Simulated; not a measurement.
**V²¹⁺ in [He]: an all-electron calculation**

Wanted: eigenvalues, radial structure and energy terms of the vanadium ion V21+.

Method: scalar-relativistic Kohn-Sham, r2SCAN, spin-polarised, spherical densities, finite nucleus. Code: a radial shooting solver on a logarithmic mesh, Libxc functionals.

## 1. The atom as given

- element: vanadium (Z = 23)
- charge: +21
- electrons: 2
- configuration: [He]
- nuclear rms radius: 3.6002 fm

Outer shells as boxes (Hund's rule):

V²¹⁺
```
1s [↑↓]
```

In the logs a row gives level, spin channel, occupation and eigenvalue; Etot, Ekin, Encl (electron-nucleus), Eh (Hartree) and Exc are energies, all in hartree; err is the last residual, it the number of iterations.

## 2. The run

Input:

```text
Z 23
configuration [He]
relativity scalar-relativistic
functional r2scan,r2scan
spin polarised
nucleus finite rms 3.6002 fm
c 137.035999084
```

Standard output:

```text
1s      1   1.0000        -247.34270330
1s      2   1.0000        -247.34270330
Etot -518.4319907844109
Ekin 525.7133116992984
Encl -1058.3841420575343
Eh 28.589878141794905
Exc -14.351038567969912
err 1.711332424450633e-06
it 7
```

## 3. Radial structure

Radial moments (bohr):

```
level  occupation  energy (eV)      <r>  outermost maximum (interpolated)  90 % within  nodes
   1s           2      -6730.5  0.06572                            0.0433        0.117      0
```

The radial density on a logarithmic grid:

```
r (bohr)  4πr²ρ (e/bohr)
 0.00254          0.5928
 0.00318          0.8953
 0.00401           1.362
 0.00502           2.022
 0.00633           3.008
 0.00791           4.349
 0.00998           6.250
  0.0125           8.664
  0.0156           11.67
  0.0197           15.30
  0.0246           18.97
  0.0311           22.34
  0.0389           24.34
  0.0490           24.23
  0.0614           21.55
  0.0768           16.69
  0.0968           10.67
   0.121           5.551
   0.153           2.117
   0.191          0.5891
   0.241         0.09960
```

Slater integrals of the outer shells (eV):

```
integral  shells   value
      F0  1s, 1s  388.99
```

X-ray form factor f at sin θ/λ (1/Å): 0.05: 2.00, 0.15: 2.00, 0.25: 1.99, 0.4: 1.99, 0.6: 1.97, 1: 1.92, 1.5: 1.82.

## 4. Summary of results

| quantity | value |
| --- | --- |
| total energy | -518.43199 hartree |
| exchange-correlation share of it | 2.77 % |
| −T/E | 1.0140 |
| highest occupied level | 1s, -6730.5 eV |
| most extended occupied level | 1s up, <r> = 0.0657 bohr |
| radius at density 0.001 e/bohr³ | 0.351 bohr |
| maxima of the radial density | 1 |
| ionisation energy, NIST | 6851.3 (theory) eV |

What this shows: 1 principal shells are occupied and 1 maxima appear in the radial density. Relativity lifts −T/E to 1.014. The top level binds by 6730.5 eV, 98 % of the NIST ionisation energy of 6851.3 eV. 

Time and hardware: the run behind this took 0.02 s (wall time) on one thread (processor not recorded).
